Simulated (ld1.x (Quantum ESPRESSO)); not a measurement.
# Cobalt: generating and testing a TM potential, part 2 of 2

Aim: build the potential from the settings below, then test how well it stands in for the atom: other configurations, scattering, ghost states and the plane-wave cutoff that it needs.

ld1.x (Quantum ESPRESSO) 7.5; LDA (PW92), scalar-relativistic. Earlier steps stand in the parts before.

## Step 3: Configuration tests

The input, Co.test.in:

```
 &input
   title='Co', zed=27., rel=1, dft='PW', iswitch=2,
   config='[Ar] 3d7 4s1 4p1 4f-2'
 /
 &test
   file_pseudo='Co.UPF', nconf=10,
   configts(1)='3s2 3p6 3d7 4s1 4p1',
   configts(2)='3s2 3p6 3d7 4s2 4p0',
   configts(3)='3s2 3p6 3d7 4s1 4p0',
   configts(4)='3s2 3p6 3d7 4s0 4p0',
   configts(5)='3s2 3p6 3d6 4s0 4p0',
   configts(6)='3s2 3p6 3d8 4s0 4p0',
   configts(7)='3s2 3p6 3d7 4s1.5 4p0',
   configts(8)='3s2 3p6 3d5 4s0 4p0',
   configts(9)='3s2 3p6 3d7 4s1 4p1', lsdts(9)=1,
   configts(10)='3s2 3p6 3d7 4s2 4p0', lsdts(10)=1
 /
```

The run is started by

```console
ld1.x < Co.test.in > Co.test.out
```

Co.test.out, the pseudopotential blocks, each with the warnings that came before it:

```text
     Warning: n=1, l=0 expected 0 nodes, found 1
     Warning: n=2, l=1 expected 0 nodes, found 1
     ---------------------- Testing the pseudopotential ----------------------

     Co
     scalar relativistic calculation

     atomic number is 27.00   valence charge is 17.00
     dft =PW   lsd =0 sic =0 latt =0  beta=0.20 tr2=1.0E-14
     mesh =1193 r(mesh) =  99.89935 xmin = -7.00 dx = 0.01250

     n l     nl             e AE (Ry)        e PS (Ry)    De AE-PS (Ry)
     1 0     3S   1( 2.00)       -7.62303       -7.62310        0.00007
     2 1     3P   1( 6.00)       -4.95104       -4.95118        0.00014
     3 2     3D   1( 7.00)       -0.75354       -0.75355        0.00000
     2 0     4S   1( 1.00)       -0.50221       -0.48102       -0.02119  !
     3 1     4P   1( 1.00)       -0.16583       -0.14733       -0.01850  !

     eps = 5.7E-15  iter = 23

     Etot =   -2781.229569 Ry,   -1390.614784 Ha,  -37840.556017 eV
     Etotps =  -283.086771 Ry,    -141.543386 Ha,   -3851.591740 eV

     Ekin =     140.331783 Ry,      70.165892 Ha,    1909.311178 eV
     Encl =    -679.376526 Ry,    -339.688263 Ha,   -9243.388524 eV
     Ehrt =     241.044238 Ry,     120.522119 Ha,    3279.573931 eV
     Ecxc =     -27.936807 Ry,     -13.968403 Ha,    -380.099620 eV
     Epseu=      42.850540 Ry,      21.425270 Ha,     583.011295 eV

     ---------------------- End of pseudopotential test ----------------------

     ---------------------- Testing the pseudopotential ----------------------

     Co
     [...]
     n l     nl             e AE (Ry)        e PS (Ry)    De AE-PS (Ry)
     1 0     3S   1( 2.00)       -7.48751       -7.46536       -0.02215  !
     2 1     3P   1( 6.00)       -4.81530       -4.79395       -0.02136  !
     3 2     3D   1( 7.00)       -0.62189       -0.60314       -0.01875  !
     2 0     4S   1( 2.00)       -0.41701       -0.38674       -0.03026  !
     3 1     4P   1( 0.00)       -0.10190       -0.08045       -0.02144  !

     eps = 1.2E-15  iter = 26

     Etot =   -2781.554957 Ry,   -1390.777478 Ha,  -37844.983144 eV
     Etotps =  -283.406209 Ry,    -141.703104 Ha,   -3855.937905 eV
     dEtot_ae =      -0.325388 Ry
     dEtot_ps =      -0.319437 Ry,   Delta E=      -0.005951 Ry

     [...]
     ---------------------- End of pseudopotential test ----------------------

     ---------------------- Testing the pseudopotential ----------------------

     Co
     [...]
     n l     nl             e AE (Ry)        e PS (Ry)    De AE-PS (Ry)
     1 0     3S   1( 2.00)       -8.14171       -8.11057       -0.03114  !
     2 1     3P   1( 6.00)       -5.47023       -5.43923       -0.03100  !
     3 2     3D   1( 7.00)       -1.27061       -1.24153       -0.02909  !
     2 0     4S   1( 1.00)       -0.96085       -0.91830       -0.04255  !
     3 1     4P   1( 0.00)       -0.56409       -0.51934       -0.04475  !

     eps = 6.4E-15  iter = 22

     Etot =   -2780.872242 Ry,   -1390.436121 Ha,  -37835.694338 eV
     Etotps =  -282.760217 Ry,    -141.380109 Ha,   -3847.148744 eV
     dEtot_ae =       0.357327 Ry
     dEtot_ps =       0.326554 Ry,   Delta E=       0.030773 Ry

     [...]
     ---------------------- End of pseudopotential test ----------------------

     ---------------------- Testing the pseudopotential ----------------------

     Co
     [...]
     n l     nl             e AE (Ry)        e PS (Ry)    De AE-PS (Ry)
     1 0     3S   1( 2.00)       -8.89598       -8.87147       -0.02451  !
     2 1     3P   1( 6.00)       -6.22492       -6.19920       -0.02572  !
     3 2     3D   1( 7.00)       -2.01353       -1.98645       -0.02708  !
     2 0     4S   1( 0.00)       -1.55146       -1.50341       -0.04804  !
     3 1     4P   1( 0.00)       -1.08031       -1.01136       -0.06895  !

     eps = 6.5E-15  iter = 19

     Etot =   -2779.617021 Ry,   -1389.808511 Ha,  -37818.616190 eV
     Etotps =  -281.550983 Ry,    -140.775491 Ha,   -3830.696272 eV
     dEtot_ae =       1.612548 Ry
     dEtot_ps =       1.535789 Ry,   Delta E=       0.076759 Ry

     [...]
     ---------------------- End of pseudopotential test ----------------------

     ---------------------- Testing the pseudopotential ----------------------

     Co
     [...]
     n l     nl             e AE (Ry)        e PS (Ry)    De AE-PS (Ry)
     1 0     3S   1( 2.00)      -10.30950      -10.30331       -0.00619  !
     2 1     3P   1( 6.00)       -7.62171       -7.61388       -0.00783  !
     3 2     3D   1( 6.00)       -3.34281       -3.31757       -0.02525  !
     2 0     4S   1( 0.00)       -2.38535       -2.36784       -0.01751  !
     3 1     4P   1( 0.00)       -1.81814       -1.71718       -0.10097  !

     eps = 6.7E-15  iter = 19

     Etot =   -2776.956855 Ry,   -1388.478427 Ha,  -37782.422782 eV
     Etotps =  -278.915649 Ry,    -139.457825 Ha,   -3794.840734 eV
     dEtot_ae =       4.272714 Ry
     dEtot_ps =       4.171122 Ry,   Delta E=       0.101592 Ry

     [...]
     ---------------------- End of pseudopotential test ----------------------

     ---------------------- Testing the pseudopotential ----------------------

     Co
     [...]
     n l     nl             e AE (Ry)        e PS (Ry)    De AE-PS (Ry)
     1 0     3S   1( 2.00)       -7.73049       -7.69303       -0.03745  !
     2 1     3P   1( 6.00)       -5.07002       -5.03173       -0.03828  !
     3 2     3D   1( 8.00)       -0.92363       -0.89158       -0.03204  !
     2 0     4S   1( 0.00)       -0.83846       -0.79051       -0.04794  !
     3 1     4P   1( 0.00)       -0.47481       -0.43489       -0.03992  !

     eps = 2.4E-16  iter = 17

     Etot =   -2781.063223 Ry,   -1390.531612 Ha,  -37838.292770 eV
     Etotps =  -282.966994 Ry,    -141.483497 Ha,   -3849.962091 eV
     dEtot_ae =       0.166346 Ry
     dEtot_ps =       0.119777 Ry,   Delta E=       0.046569 Ry

     [...]
     ---------------------- End of pseudopotential test ----------------------

     ---------------------- Testing the pseudopotential ----------------------

     Co
     [...]
     n l     nl             e AE (Ry)        e PS (Ry)    De AE-PS (Ry)
     1 0     3S   1( 2.00)       -7.80004       -7.77203       -0.02801  !
     2 1     3P   1( 6.00)       -5.12822       -5.10074       -0.02748  !
     3 2     3D   1( 7.00)       -0.93233       -0.90734       -0.02499  !
     2 0     4S   1( 1.50)       -0.67971       -0.64273       -0.03698  !
     3 1     4P   1( 0.00)       -0.32115       -0.28797       -0.03319  !

     eps = 9.3E-16  iter = 16

     Etot =   -2781.281690 Ry,   -1390.640845 Ha,  -37841.265165 eV
     Etotps =  -283.149765 Ry,    -141.574883 Ha,   -3852.448813 eV
     dEtot_ae =      -0.052121 Ry
     dEtot_ps =      -0.062994 Ry,   Delta E=       0.010872 Ry

     [...]
     ---------------------- End of pseudopotential test ----------------------

     ---------------------- Testing the pseudopotential ----------------------

     Co
     [...]
     n l     nl             e AE (Ry)        e PS (Ry)    De AE-PS (Ry)
     1 0     3S   1( 2.00)      -11.91591      -11.91410       -0.00180
     2 1     3P   1( 6.00)       -9.20745       -9.20374       -0.00371
     3 2     3D   1( 5.00)       -4.86972       -4.82155       -0.04817  !
     2 0     4S   1( 0.00)       -3.32161       -3.38673        0.06512  !
     3 1     4P   1( 0.00)       -2.66852       -2.53191       -0.13661  !

     eps = 9.8E-15  iter = 18

     Etot =   -2772.866020 Ry,   -1386.433010 Ha,  -37726.764142 eV
     Etotps =  -274.858453 Ry,    -137.429227 Ha,   -3739.639765 eV
     dEtot_ae =       8.363549 Ry
     dEtot_ps =       8.228318 Ry,   Delta E=       0.135230 Ry

     [...]
     ---------------------- End of pseudopotential test ----------------------

     ---------------------- Testing the pseudopotential ----------------------

     Co
     [...]
     n l     nl             e AE (Ry)        e PS (Ry)    De AE-PS (Ry)
     1 0     3S   1( 1.00)       -7.69368       -7.70237        0.00869  !
     2 1     3P   1( 3.00)       -5.02003       -5.02935        0.00932  !
     3 2     3D   1( 5.00)       -0.81940       -0.82511        0.00571  !
     2 0     4S   1( 1.00)       -0.54148       -0.51807       -0.02341  !
     3 1     4P   1( 1.00)       -0.19231       -0.17111       -0.02120  !
     1 0     3S   2( 1.00)       -7.45480       -7.44319       -0.01161  !
     2 1     3P   2( 3.00)       -4.78542       -4.77343       -0.01199  !
     3 2     3D   2( 2.00)       -0.59496       -0.58816       -0.00679  !
     2 0     4S   2( 0.00)       -0.39509       -0.37692       -0.01817  !
     3 1     4P   2( 0.00)       -0.09203       -0.07888       -0.01315  !

     eps = 7.8E-15  iter = 32

     Etot =   -2781.457920 Ry,   -1390.728960 Ha,  -37843.662893 eV
     Etotps =  -283.321096 Ry,    -141.660548 Ha,   -3854.779881 eV
     dEtot_ae =      -0.228351 Ry
     dEtot_ps =      -0.234324 Ry,   Delta E=       0.005973 Ry

     [...]
     ---------------------- End of pseudopotential test ----------------------

     ---------------------- Testing the pseudopotential ----------------------

     Co
     [...]
     n l     nl             e AE (Ry)        e PS (Ry)    De AE-PS (Ry)
     1 0     3S   1( 1.00)       -7.58344       -7.56906       -0.01438  !
     2 1     3P   1( 3.00)       -4.90894       -4.89656       -0.01238  !
     3 2     3D   1( 5.00)       -0.70581       -0.69407       -0.01174  !
     2 0     4S   1( 1.00)       -0.43535       -0.40414       -0.03121  !
     3 1     4P   1( 0.00)       -0.10885       -0.08581       -0.02305  !
     1 0     3S   2( 1.00)       -7.34833       -7.31739       -0.03094  !
     2 1     3P   2( 3.00)       -4.68011       -4.64853       -0.03158  !
     3 2     3D   2( 2.00)       -0.50489       -0.47919       -0.02570  !
     2 0     4S   2( 1.00)       -0.39574       -0.36648       -0.02926  !
     3 1     4P   2( 0.00)       -0.09521       -0.07591       -0.01929  !

     eps = 6.5E-15  iter = 27

     Etot =   -2781.705800 Ry,   -1390.852900 Ha,  -37847.035468 eV
     Etotps =  -283.567381 Ry,    -141.783690 Ha,   -3858.130761 eV
     dEtot_ae =      -0.476231 Ry
     dEtot_ps =      -0.480609 Ry,   Delta E=       0.004378 Ry

     [...]
     ---------------------- End of pseudopotential test ----------------------
```

The tests as a table, with energies relative to 3s2 3p6 3d7 4s1 4p1. Spin-polarised rows fill open shells by Hund's rule and count from the unpolarised reference.

| valence configuration | charge | ΔE all-electron (eV) | error AE − PS (meV) |
| --- | --- | --- | --- |
| 3s2 3p6 3d7 4s2 4p0 | 0 | -4.427 | -81 |
| 3s2 3p6 3d7 4s1 4p0 | +1 | 4.862 | +419 |
| 3s2 3p6 3d7 4s0 4p0 | +2 | 21.940 | +1044 |
| 3s2 3p6 3d6 4s0 4p0 | +3 | 58.133 | +1382 |
| 3s2 3p6 3d8 4s0 4p0 | +1 | 2.263 | +634 |
| 3s2 3p6 3d7 4s1.5 4p0 | +0.5 | -0.709 | +148 |
| 3s2 3p6 3d5 4s0 4p0 | +4 | 113.792 | +1840 |
| 3s2 3p6 3d7 4s1 4p1 (spin-polarised) | 0 | -3.107 | +81 |
| 3s2 3p6 3d7 4s2 4p0 (spin-polarised) | 0 | -6.479 | +60 |

## Step 4: Scattering by logarithmic derivatives

Taken from the files of the generation run. The phase is arctan(r·u′/u) with u = r·R, unwrapped, with energies in Ry. A pole is an energy at which the radial function vanishes at the test radius. The pseudo phase is shifted by a multiple of π to meet the all-electron one at the reference energy. Levels narrower than the energy grid can be missing from the poles. The last column is the largest difference on the grid between −1 and +1 Ry.

| channel | radius (bohr) | reference (Ry) | poles AE | poles PS | window around the reference with phases within 0.05 rad (Ry) | largest difference near zero (rad) |
| --- | --- | --- | --- | --- | --- | --- |
| s | 1.80 | -7.62 | -7.49 | -7.49, 3.31 | below -1.0 | 0.132 |
| p | 1.80 | -4.95 | -4.73 | -4.73 | below -0.7 | 0.175 |
| d | 1.80 | -0.75 | -0.19 | -0.15 | below 1.2 | 0.036 |
| f | 1.80 | 0.05 | none | none | the whole range | 0.000 |

Phases (rad) along the scan:

| E (Ry) | p AE | p PS | f AE | f PS |
| --- | --- | --- | --- | --- |
| -10.00 | 1.377 | 1.379 | 1.412 | 1.412 |
| -9.52 | 1.371 | 1.373 | 1.409 | 1.409 |
| -9.04 | 1.364 | 1.366 | 1.406 | 1.406 |
| -8.56 | 1.355 | 1.358 | 1.403 | 1.403 |
| -8.08 | 1.345 | 1.348 | 1.399 | 1.399 |
| -7.60 | 1.333 | 1.336 | 1.395 | 1.395 |
| -7.12 | 1.316 | 1.321 | 1.391 | 1.391 |
| -6.64 | 1.294 | 1.299 | 1.386 | 1.386 |
| -6.16 | 1.255 | 1.262 | 1.381 | 1.381 |
| -5.68 | 1.164 | 1.173 | 1.376 | 1.376 |
| -5.20 | 0.392 | 0.417 | 1.370 | 1.370 |
| -4.72 | -1.578 | -1.576 | 1.363 | 1.363 |
| -4.24 | -1.719 | -1.714 | 1.357 | 1.357 |
| -3.76 | -1.773 | -1.765 | 1.349 | 1.349 |
| -3.28 | -1.809 | -1.798 | 1.340 | 1.340 |
| -2.80 | -1.840 | -1.826 | 1.331 | 1.331 |
| -2.32 | -1.871 | -1.853 | 1.320 | 1.320 |
| -1.84 | -1.906 | -1.883 | 1.308 | 1.308 |
| -1.36 | -1.948 | -1.917 | 1.294 | 1.294 |
| -0.88 | -2.000 | -1.957 | 1.278 | 1.278 |
| -0.40 | -2.068 | -2.008 | 1.259 | 1.259 |
| 0.08 | -2.164 | -2.075 | 1.236 | 1.236 |
| 0.56 | -2.306 | -2.169 | 1.208 | 1.208 |
| 1.04 | -2.531 | -2.306 | 1.173 | 1.173 |
| 1.52 | -2.888 | -2.521 | 1.128 | 1.128 |
| 2.00 | -3.363 | -2.859 | 1.068 | 1.067 |
| 2.48 | -3.796 | -3.317 | 0.984 | 0.982 |
| 2.96 | -4.086 | -3.754 | 0.859 | 0.855 |
| 3.44 | -4.267 | -4.057 | 0.662 | 0.652 |
| 3.92 | -4.385 | -4.249 | 0.341 | 0.318 |
| 4.40 | -4.465 | -4.374 | -0.125 | -0.167 |
| 4.88 | -4.525 | -4.460 | -0.597 | -0.646 |

## Step 5: Cutoff and ghost test in a Bessel basis

A separate test, outside the generator: the pseudo-atom's Hamiltonian at the reference potential is diagonalised in spherical Bessel functions j_l(qr) that vanish at 20 bohr, with q² up to the cutoff.

All-electron valence levels (Ry): 3s -7.6230, 4s -0.5022, 3p -4.9510, 4p -0.1658, 3d -0.7535. The lowest levels of each channel (Ry) by cutoff; the last column sums, over occupied levels, occupation times the distance from the level at 400 Ry. A positive value at high cutoff is not a bound level.

| cutoff (Ry) | s #1 | s #2 | p #1 | p #2 | f #1 | d #1 | Σ f·Δε (mRy) |
| --- | --- | --- | --- | --- | --- | --- | --- |
| 8 | -6.5073 | -0.3726 | -1.4654 | -0.0506 | 0.0960 | 0.0335 | 28859.6 |
| 18 | -7.3586 | -0.4510 | -3.4505 | -0.1086 | 0.0960 | 0.0320 | 15100.2 |
| 35 | -7.3974 | -0.4729 | -4.7320 | -0.1371 | 0.0960 | -0.0188 | 6926.8 |
| 55 | -7.5437 | -0.4795 | -4.9270 | -0.1453 | 0.0960 | -0.5862 | 1478.3 |
| 90 | -7.6075 | -0.4796 | -4.9410 | -0.1471 | 0.0960 | -0.7512 | 109.4 |
| 140 | -7.6161 | -0.4805 | -4.9495 | -0.1473 | 0.0960 | -0.7532 | 25.7 |
| 160 | -7.6201 | -0.4808 | -4.9507 | -0.1473 | 0.0960 | -0.7534 | 9.6 |
| 230 | -7.6225 | -0.4810 | -4.9509 | -0.1473 | 0.0960 | -0.7535 | 2.4 |
| 300 | -7.6230 | -0.4810 | -4.9511 | -0.1473 | 0.0960 | -0.7535 | 0.3 |
| 400 | -7.6230 | -0.4810 | -4.9511 | -0.1473 | 0.0960 | -0.7535 | 0.0 |

The sum stays within 10 mRy from 160 Ry and within 1 mRy from 300 Ry. The sum leaves out empty levels, which can need more. Ghost test: no level below the all-electron spectrum of its channel (s, p, f, d tested).

## Step 6: Results

The summary covers parts 1 to 2.

| quantity | value |
| --- | --- |
| cutoffs for 10 and 1 mRy, occupied levels | 160 Ry and 300 Ry |
| bound ghosts | none found |
| largest miss of a reference level | 288 meV (4s) |
| largest test error (AE − PS), unpolarised tests | +1840 meV, for 3s2 3p6 3d5 4s0 4p0 |
| largest phase difference near zero energy, channels read | 0.175 rad |

**Reading.** Already in the reference configuration the 4s level is off by 288 meV; it has no partial wave or projector of its own. The worst unpolarised test, 3s2 3p6 3d5 4s0 4p0, is off by 1840 meV on 113.8 eV; by total energies transferability rates as poor. That test lies far up in energy; among those under 40 eV, nearer to bonding, the largest error is 1044 meV. It counts as very hard, with 160 Ry needed at the looser tolerance. The slowest occupied level is 3s: taken alone it needs 200 Ry to come within 1 mRy, against 160 Ry for 3p. It is free of bound ghosts as far as tested. Of the channels read, p scatters worst near zero energy, by up to 0.17 rad. These are tests on the free atom; a crystal test is still owed.

Time and hardware: the calculation behind this needed 2 s of wall time on one thread (processor not recorded).
